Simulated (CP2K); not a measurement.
# BLYP-D3(BJ)/DZVP-MOLOPT-SR-GTH (core potential) run of CH5AsSi (SMILES C1[SiH2][AsH]1)

Aim: the vertical ionisation energy of CH5AsSi at BLYP-D3(BJ)/DZVP-MOLOPT-SR-GTH (core potential), from 2 runs. 

The calculation is run with CP2K 2026.2.

1 further run of the same task is left out (set aside as unsound or not needed). Runs told in other sessions of the task aren't counted.

### Step 1. The structure to begin with

CH5AsSi has 8 atoms, charge 0, and is taken as a singlet. SMILES: `C1[SiH2][AsH]1`. The shape is that of a PBE0-D4/def2-TZVP optimisation.

Bond lengths: C1–Si2 1.843 Å, C1–As3 2.046 Å, Si2–As3 2.317 Å, C1–H4 1.084 Å, C1–H5 1.086 Å, Si2–H6 1.480 Å, Si2–H7 1.479 Å, As3–H8 1.526 Å. Some angles: C1–Si2–As3 57.6°, Si2–C1–As3 72.9°, C1–As3–Si2 49.5°, C1–Si2–H6 117.5°, C1–Si2–H7 118.2°, As3–Si2–H6 118.8°, As3–Si2–H7 119.8°, Si2–C1–H4 121.0°, Si2–C1–H5 118.1°, As3–C1–H4 114.8°.

### Step 2. The energy at BLYP-D3(BJ)/DZVP-MOLOPT-SR-GTH (core potential)

qs.inp reads:

```
&GLOBAL
   PROJECT_NAME qs
   RUN_TYPE ENERGY
   PRINT_LEVEL MEDIUM
&END GLOBAL

&FORCE_EVAL
   METHOD QS
   &DFT
      BASIS_SET_FILE_NAME BASIS_MOLOPT
      POTENTIAL_FILE_NAME GTH_POTENTIALS
      &QS
         METHOD GPW
         EPS_DEFAULT 1.0E-10
      &END QS
      &MGRID
         CUTOFF 400
         REL_CUTOFF 50
         NGRIDS 4
      &END MGRID
      &POISSON
         PERIODIC NONE
         POISSON_SOLVER MULTIPOLE
      &END POISSON
      &SCF
         SCF_GUESS ATOMIC
         EPS_SCF 1.0E-06
         MAX_SCF 100
         ADDED_MOS 5
         &DIAGONALIZATION
            ALGORITHM STANDARD
         &END DIAGONALIZATION
         &MIXING
            METHOD BROYDEN_MIXING
            ALPHA 0.3
            NBUFFER 8
         &END MIXING
      &END SCF
      ! exchange and correlation
      &XC
         &XC_FUNCTIONAL BLYP
         &END XC_FUNCTIONAL
         &VDW_POTENTIAL
            POTENTIAL_TYPE PAIR_POTENTIAL
            &PAIR_POTENTIAL
               TYPE DFTD3(BJ)
               PARAMETER_FILE_NAME dftd3.dat
               REFERENCE_FUNCTIONAL BLYP
               R_CUTOFF 15
            &END PAIR_POTENTIAL
         &END VDW_POTENTIAL
      &END XC
      &PRINT
         &MOMENTS
            PERIODIC F
            REFERENCE COM
            MAX_MOMENT 1
         &END MOMENTS
         &MO ON
            ENERGIES T
            OCCUPATION_NUMBERS T
            NDIGITS 6
            &EACH
               QS_SCF 0
            &END EACH
            ADD_LAST NUMERIC
         &END MO
         &HIRSHFELD OFF
         &END HIRSHFELD
      &END PRINT
   &END DFT
   ! structure
   &SUBSYS
      &CELL
         ABC 10.7 11.1 9.6
         PERIODIC NONE
      &END CELL
      &COORD
         C     -0.770300     0.017900    -0.576000
         Si     0.707800     0.663100     0.315700
         As    -0.538100    -1.122700     1.107200
         H     -0.667200    -0.524000    -1.509300
         H     -1.690700     0.591800    -0.522300
         H      0.581300     1.973900     0.990500
         H      2.040800     0.422300    -0.277100
         H      0.428400    -2.079400     0.415600
      &END COORD
      &TOPOLOGY
         &CENTER_COORDINATES
         &END CENTER_COORDINATES
      &END TOPOLOGY
      &KIND C
         BASIS_SET DZVP-MOLOPT-SR-GTH-q4
         POTENTIAL GTH-BLYP-q4
      &END KIND
      &KIND Si
         BASIS_SET DZVP-MOLOPT-SR-GTH-q4
         POTENTIAL GTH-BLYP-q4
      &END KIND
      &KIND As
         BASIS_SET DZVP-MOLOPT-SR-GTH-q5
         POTENTIAL GTH-BLYP-q5
      &END KIND
      &KIND H
         BASIS_SET DZVP-MOLOPT-SR-GTH-q1
         POTENTIAL GTH-BLYP-q1
      &END KIND
   &END SUBSYS
&END FORCE_EVAL
```

Started as:

```bash
OMP_NUM_THREADS=1 cp2k.psmp -i qs.inp > qs.out 2>&1
```

Standard output, cut to the lines that bear on the results:

```text
CP2K| version string:                                       CP2K version 2026.2
[...]
 GLOBAL| Method name                                                        CP2K
[...]
 GLOBAL| Run type                                                         ENERGY
[...]
 DFT| Spin restricted Kohn-Sham (RKS) calculation                            RKS
 DFT| Multiplicity                                                             1
[...]
 DFT| Charge                                                                   0
[...]
 FUNCTIONAL| BECKE88:
 FUNCTIONAL| LYP:
[...]
 QS| Method:                                                                 GPW
[...]
 QS| Density cutoff [a.u.]:                                                200.0
[...]
 QS| Relative density cutoff [a.u.]:                                        25.0
[...]
                             - Atoms:                                          8
[...]
                             - Spherical basis functions:                     64
[...]
 Number of electrons:                                                         18
[...]
     1 NoMix/Diag. 0.30E+00    2.1     1.17415052       -18.0457523356 -1.80E+01
[...]
    19 Broy./Diag. 0.30E+00    2.8     0.00000057       -18.7431142144 -1.15E-06
  *** SCF run converged in    19 steps ***
[...]
  Overlap energy of the core charge distribution:               0.00000111853168
  Self energy of the core charge distribution:                -44.22360088473870
  Core Hamiltonian energy:                                     11.91522604744665
  Hartree energy:                                              19.76651500979176
  Exchange-correlation energy:                                 -6.18603240513270
  Dispersion energy:                                           -0.01522310026891
  Total energy:                                               -18.74311421437022
[...]
                     Mulliken Population Analysis
 #  Atom  Element  Kind  Atomic population                           Net charge
       1     C        1          4.237850                             -0.237850
       2     Si       2          3.784769                              0.215231
       3     As       3          5.243033                             -0.243033
       4     H        4          0.941292                              0.058708
       5     H        4          0.939806                              0.060194
       6     H        4          0.975735                              0.024265
       7     H        4          0.976174                              0.023826
       8     H        4          0.901343                              0.098657
 # Total charge                             18.000000                  0.000000
[...]
  Dipole moment [Debye]
    X=  0.2220227E+00 Y=  0.3130113E+00 Z= -0.6889067E+00  Total=      0.7885827
 ENERGY| Total FORCE_EVAL ( QS ) energy [hartree]            -18.743114214370223
[...]
```

Run time: 55 s. Hardware: 1 thread of Intel Xeon Platinum 8259CL at 2.50GHz (Skylake/Cascade Lake), shared host; peak memory 1.6 GiB.

### Step 3. The doublet cation

gas.inp reads:

```
&GLOBAL
 PROJECT_NAME gas
 RUN_TYPE ENERGY
 PRINT_LEVEL MEDIUM
&END GLOBAL

&FORCE_EVAL
 METHOD Quickstep
 &DFT
  BASIS_SET_FILE_NAME BASIS_MOLOPT
  POTENTIAL_FILE_NAME GTH_POTENTIALS
  CHARGE 1
  MULTIPLICITY 2
  UKS T
  &QS
   METHOD GPW
   EPS_DEFAULT 1.0E-10
  &END QS
  ! real-space grids
  &MGRID
   CUTOFF 400
   REL_CUTOFF 50
   NGRIDS 4
  &END MGRID
  &POISSON
   PERIODIC NONE
   POISSON_SOLVER MULTIPOLE
  &END POISSON
  ! SCF settings
  &SCF
   SCF_GUESS ATOMIC
   EPS_SCF 1.0E-05
   MAX_SCF 40
   &OT
    MINIMIZER DIIS
    PRECONDITIONER FULL_ALL
   &END OT
   &OUTER_SCF
    EPS_SCF 1.0E-05
    MAX_SCF 2
   &END OUTER_SCF
  &END SCF
  ! exchange and correlation
  &XC
   &XC_FUNCTIONAL BLYP
   &END XC_FUNCTIONAL
   &VDW_POTENTIAL
    POTENTIAL_TYPE PAIR_POTENTIAL
    &PAIR_POTENTIAL
     TYPE DFTD3(BJ)
     PARAMETER_FILE_NAME dftd3.dat
     REFERENCE_FUNCTIONAL BLYP
     R_CUTOFF 15
    &END PAIR_POTENTIAL
   &END VDW_POTENTIAL
  &END XC
  &PRINT
   &MOMENTS
    PERIODIC F
    REFERENCE COM
    MAX_MOMENT 1
   &END MOMENTS
   &MO_CUBES
    NLUMO 2
    NHOMO -1
    WRITE_CUBE F
   &END MO_CUBES
   &HIRSHFELD OFF
   &END HIRSHFELD
  &END PRINT
 &END DFT
 ! atoms, cell and kinds
 &SUBSYS
  &CELL
   ABC 10.7 11.1 9.6
   PERIODIC NONE
  &END CELL
  &COORD
   C      4.404650     5.620650     4.425050
   Si     5.882750     6.265850     5.316750
   As     4.636850     4.480050     6.108250
   H      4.507750     5.078750     3.491750
   H      3.484250     6.194550     4.478750
   H      5.756250     7.576650     5.991550
   H      7.215750     6.025050     4.723950
   H      5.603350     3.523350     5.416650
  &END COORD
  &KIND C
   BASIS_SET DZVP-MOLOPT-SR-GTH-q4
   POTENTIAL GTH-BLYP-q4
  &END KIND
  &KIND Si
   BASIS_SET DZVP-MOLOPT-SR-GTH-q4
   POTENTIAL GTH-BLYP-q4
  &END KIND
  &KIND As
   BASIS_SET DZVP-MOLOPT-SR-GTH-q5
   POTENTIAL GTH-BLYP-q5
  &END KIND
  &KIND H
   BASIS_SET DZVP-MOLOPT-SR-GTH-q1
   POTENTIAL GTH-BLYP-q1
  &END KIND
 &END SUBSYS
&END FORCE_EVAL
```

Started as:

```bash
OMP_NUM_THREADS=1 cp2k.psmp gas.inp > gas.out
```

Standard output, cut to the lines that bear on the results:

```text
CP2K| version string:                                       CP2K version 2026.2
[...]
 GLOBAL| Method name                                                        CP2K
[...]
 GLOBAL| Run type                                                         ENERGY
[...]
 DFT| Spin unrestricted (spin-polarized) Kohn-Sham calculation               UKS
 DFT| Multiplicity                                                             2
[...]
 DFT| Charge                                                                   1
[...]
 FUNCTIONAL| BECKE88:
 FUNCTIONAL| LYP:
[...]
 QS| Method:                                                                 GPW
[...]
 QS| Density cutoff [a.u.]:                                                200.0
[...]
 QS| Relative density cutoff [a.u.]:                                        25.0
[...]
                             - Atoms:                                          8
[...]
                             - Spherical basis functions:                     64
[...]
 Number of electrons:                                                          9
[...]
     1 OT DIIS     0.15E+00    3.9     0.09552860       -16.7519131773 -1.68E+01
[...]
    34 OT DIIS     0.15E+00    4.5     0.00000987       -18.4265480692 -4.72E-08
  *** SCF run converged in    34 steps ***
[...]
  Overlap energy of the core charge distribution:               0.00000111853168
  Self energy of the core charge distribution:                -44.22360088473870
  Core Hamiltonian energy:                                     11.62976953352340
  Hartree energy:                                              20.08561147823688
  Exchange-correlation energy:                                 -5.90310621446068
  Dispersion energy:                                           -0.01522310026891
  Total energy:                                               -18.42654806917633
[...]
  Dipole moment [Debye]
    X=  0.1062969E+01 Y=  0.1447069E+01 Z= -0.1612963E+01  Total=      2.4136201
[...]
 HOMO - LUMO gap [eV] :    0.743932
 ENERGY| Total FORCE_EVAL ( QS ) energy [hartree]            -18.426548069176331
[...]
```

Run time: 2.6 min. Hardware: 1 thread of Intel Xeon Platinum 8259CL at 2.50GHz (Skylake/Cascade Lake), shared host; peak memory 1.2 GiB.

### Step 4. Results

At BLYP-D3(BJ)/DZVP-MOLOPT-SR-GTH (core potential):

| quantity | value |
| --- | --- |
| singlet CH5AsSi: total energy | -18.74311 Eh |
| singlet CH5AsSi: dipole moment | 0.79 D |
| singlet CH5AsSi: HOMO energy | -5.56 eV |
| singlet CH5AsSi: LUMO energy | -0.69 eV |
| singlet CH5AsSi: HOMO–LUMO gap | 4.87 eV |
| singlet CH5AsSi: dispersion energy | -39.97 kJ/mol |
| doublet cation: total energy | -18.42655 Eh |
| doublet cation: HOMO energy (highest over α and β) | -12.38 eV |
| doublet cation: LUMO energy (lowest over α and β) | -11.64 eV |
| doublet cation: dispersion energy | -39.97 kJ/mol |
| doublet cation: ⟨S²⟩ | 0.754 |
| vertical ionisation energy (to the doublet cation) | 8.614 eV |

**Reading.** Removing an electron at fixed nuclei costs 8.61 eV (831 kJ/mol). The negative HOMO energy of the first species, 5.56 eV, lies 3.05 eV below that difference.
